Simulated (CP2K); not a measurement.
# CuN2H4 (Cu(NH2)2) at GFN1-xTB

Aim: the vertical doublet–quartet gap of CuN2H4 (Cu(NH2)2) at GFN1-xTB, from 2 runs. 

The calculation is run with CP2K 2026.2.

### 1 The molecule

CuN2H4 has 7 atoms, charge 0, and is taken as a doublet. As SMILES, `[NH2][Cu][NH2]`. The shape comes from GFN2-xTB, which is rough for such elements, and wasn't checked as a minimum. This is one conformer, not always the lowest.

Bond lengths: Cu1–N2 1.753 Å, Cu1–N5 1.753 Å, N2–H3 1.010 Å, N2–H4 1.010 Å, N5–H6 1.010 Å, N5–H7 1.010 Å. Angles: N2–Cu1–N5 180.0°, Cu1–N2–H3 125.4°, Cu1–N2–H4 125.8°, Cu1–N5–H6 125.3°, Cu1–N5–H7 125.7°, H3–N2–H4 108.9°, H6–N5–H7 108.9°.

### 2 Energy and forces at GFN1-xTB

The input, molecule.xyz:

```xyz
7

Cu    -0.000040    -0.001450    -0.000120
N      0.005990    -0.026210     1.753120
H      0.637310     0.496840     2.342780
H     -0.626940    -0.552240     2.337760
N     -0.006340     0.022930    -1.753290
H      0.628890     0.552410    -2.332330
H     -0.638870    -0.492270    -2.347910
```

The input, gas.inp:

```
&GLOBAL
  PROJECT gas
  RUN_TYPE ENERGY_FORCE
  PRINT_LEVEL MEDIUM
&END GLOBAL

&FORCE_EVAL
  METHOD QS
  &DFT
    CHARGE 0
    MULTIPLICITY 2
    UKS T
    &QS
      METHOD XTB
      EPS_DEFAULT 1.0E-10
      &XTB
        GFN_TYPE 1
        CHECK_ATOMIC_CHARGES F
      &END XTB
    &END QS
    &POISSON
      PERIODIC NONE
      POISSON_SOLVER ANALYTIC
    &END POISSON
    &SCF
      SCF_GUESS ATOMIC
      EPS_SCF 1.0E-07
      MAX_SCF 40
      &OT ON
        MINIMIZER DIIS
        PRECONDITIONER FULL_ALL
      &END OT
      &OUTER_SCF
        EPS_SCF 1.0E-07
        MAX_SCF 10
      &END OUTER_SCF
    &END SCF
    &PRINT
      &MOMENTS
        PERIODIC F
        REFERENCE COM
        MAX_MOMENT 1
      &END MOMENTS
      &MO_CUBES
        NLUMO 5
        NHOMO -1
        WRITE_CUBE F
      &END MO_CUBES
      &HIRSHFELD OFF
      &END HIRSHFELD
    &END PRINT
  &END DFT
  &SUBSYS
    &CELL
      ABC [angstrom] 17.3 17.1 20.7
      PERIODIC NONE
    &END CELL
    &TOPOLOGY
      COORD_FILE_NAME molecule.xyz
      COORD_FILE_FORMAT XYZ
      &CENTER_COORDINATES
      &END CENTER_COORDINATES
    &END TOPOLOGY
  &END SUBSYS
  &PRINT
    &FORCES ON
    &END FORCES
  &END PRINT
&END FORCE_EVAL
```

On the command line:

```bash
$ OMP_NUM_THREADS=1 cp2k.psmp gas.inp > gas.out
```

What it wrote:

```text
CP2K| version string:                                       CP2K version 2026.2
[...]
 GLOBAL| Method name                                                        CP2K
[...]
 GLOBAL| Run type                                                   ENERGY_FORCE
[...]
                             - Atoms:                                          7
[...]
                             - Spherical basis functions:                     25
[...]
 Number of electrons:                                                         13
[...]
     1 OT DIIS     0.15E+00    0.0     0.03785710       -12.8773539181 -1.29E+01
[...]
    10 OT DIIS     0.15E+00    0.0     0.00000010       -13.0076778645 -1.57E-11
  *** SCF run converged in    10 steps ***
[...]
 TB_DIPOLE| Moment [Debye]          0.00034420       0.01009144       0.00024332
 TB_DIPOLE| Derivative [a.u.]       0.00000000       0.00000000       0.00000000
[...]
 ENERGY| Total FORCE_EVAL ( QS ) energy [hartree]            -13.007677864537353
 FORCES| Atomic forces [hartree/bohr]
 FORCES|   Atom     x               y               z               |f|
 FORCES|      1 -4.89782130E-05 -1.77430244E-04  3.76773963E-05   1.87882791E-04
 FORCES|      2  9.12012045E-05  1.93345719E-04  1.28391896E-02   1.28409692E-02
 FORCES|      3 -3.18747453E-03 -2.83659019E-03  4.41782132E-03   6.14193642E-03
 FORCES|      4  3.16194414E-03  2.46819055E-03  4.50727640E-03   6.03368841E-03
 FORCES|      5  1.19421865E-05  1.94171950E-04 -1.26731136E-02   1.26746067E-02
 FORCES|      6 -3.14348762E-03 -2.48099273E-03 -4.65198669E-03   6.13822608E-03
 FORCES|      7  3.11485282E-03  2.63930495E-03 -4.47686440E-03   6.05892347E-03
 FORCES| Sum    -7.24247051E-17  1.45283091E-16  3.72965547E-17
 FORCES| Total atomic force                                       1.66563944E-16
[...]
```

It took 1.7 s on 1 thread of Arm Neoverse N1, shared host; peak memory 0.15 GiB.

### 3 The quartet, same level

molecule.xyz is that of step 2.

The input, calc.inp:

```
&GLOBAL
 PROJECT_NAME calc
 RUN_TYPE ENERGY_FORCE
 PRINT_LEVEL MEDIUM
&END
&FORCE_EVAL
 METHOD QUICKSTEP
 &DFT
  CHARGE 0
  MULTIPLICITY 4
  SPIN_POLARIZED T
  &QS
   METHOD XTB
   EPS_DEFAULT 1.0E-10
   &XTB
    GFN_TYPE 1
    CHECK_ATOMIC_CHARGES F
   &END
  &END
  &POISSON
   PERIODIC NONE
   POISSON_SOLVER ANALYTIC
  &END
  &SCF
   SCF_GUESS ATOMIC
   EPS_SCF 1.0E-07
   MAX_SCF 30
   &OT ON
    MINIMIZER DIIS
    PRECONDITIONER FULL_ALL
   &END
   &OUTER_SCF
    EPS_SCF 1.0E-07
    MAX_SCF 8
   &END
  &END
  &PRINT
   &MOMENTS
    PERIODIC F
    REFERENCE COM
    MAX_MOMENT 1
   &END
   &MO_CUBES
    NLUMO 3
    NHOMO -1
    WRITE_CUBE F
   &END
   &HIRSHFELD OFF
   &END
  &END
 &END
 &SUBSYS
  &CELL
   ABC [angstrom] 17.3 17.1 20.7
   PERIODIC NONE
  &END
  &TOPOLOGY
   COORD_FILE_NAME molecule.xyz
   COORD_FILE_FORMAT XYZ
   &CENTER_COORDINATES
   &END
  &END
 &END
 &PRINT
  &FORCES ON
  &END
 &END
&END
```

On the command line:

```bash
$ OMP_NUM_THREADS=1 cp2k.psmp -i calc.inp -o calc.out
```

What it wrote:

```text
CP2K| version string:                                       CP2K version 2026.2
[...]
 GLOBAL| Method name                                                        CP2K
[...]
 GLOBAL| Run type                                                   ENERGY_FORCE
[...]
                             - Atoms:                                          7
[...]
                             - Spherical basis functions:                     25
[...]
 Number of electrons:                                                         14
[...]
     1 OT DIIS     0.15E+00    0.0     0.04825225       -12.6341187569 -1.26E+01
[...]
    18 OT DIIS     0.15E+00    0.0     0.00000006       -12.7690060580 -7.24E-12
  *** SCF run converged in    18 steps ***
[...]
 TB_DIPOLE| Moment [Debye]         -0.00861879       0.00038713       0.00005313
 TB_DIPOLE| Derivative [a.u.]       0.00000000       0.00000000       0.00000000
[...]
 ENERGY| Total FORCE_EVAL ( QS ) energy [hartree]            -12.769006058001903
 FORCES| Atomic forces [hartree/bohr]
 FORCES|   Atom     x               y               z               |f|
 FORCES|      1  1.81059097E-04  1.92206881E-04  3.38369029E-05   2.66215735E-04
 FORCES|      2 -3.74426569E-05  6.96428225E-05  1.53535596E-02   1.53537632E-02
 FORCES|      3  1.32984659E-03  8.95752931E-04  1.35213166E-03   2.09740919E-03
 FORCES|      4 -1.36864770E-03 -1.25834028E-03  1.49800643E-03   2.38760131E-03
 FORCES|      5  3.93573491E-05 -8.15722693E-05 -1.51855195E-02   1.51857896E-02
 FORCES|      6  1.31691525E-03  1.27837369E-03 -1.51475898E-03   2.37970583E-03
 FORCES|      7 -1.46108794E-03 -1.09606378E-03 -1.53725614E-03   2.38731863E-03
 FORCES| Sum     3.31765865E-17  9.43255890E-17 -1.56992475E-16
 FORCES| Total atomic force                                       1.86130706E-16
[...]
```

Run time: 0.93 s. Hardware: 1 thread of Arm Neoverse N1, shared host; peak memory 0.15 GiB.

### 4 Summary of results

Level: GFN1-xTB.

| quantity | value |
| --- | --- |
| doublet: total energy | -13.00768 Eh |
| doublet: dipole moment (from atomic charges alone) | 0.01 D |
| doublet: HOMO energy (highest over α and β) | -9.49 eV |
| doublet: dispersion energy | -3.64 kJ/mol |
| doublet: largest force on an atom | 0.660 eV/Å |
| quartet: total energy | -12.76901 Eh |
| quartet: dipole moment (from atomic charges alone) | 0.01 D |
| quartet: HOMO energy (highest over α and β) | -3.50 eV |
| quartet: dispersion energy | -3.64 kJ/mol |
| quartet: largest force on an atom | 0.790 eV/Å |
| vertical energy of the quartet above the doublet | 6.495 eV |

What this shows: The method runs without spin polarisation, so open shells lack the exchange term that lowers high spin: such gaps come out too high and can have the wrong sign. The largest force (doublet) is 0.66 eV/Å: the shape isn't a stationary point for this species at this level. At this shape the quartet lies 6.49 eV (150 kcal/mol) above the doublet.
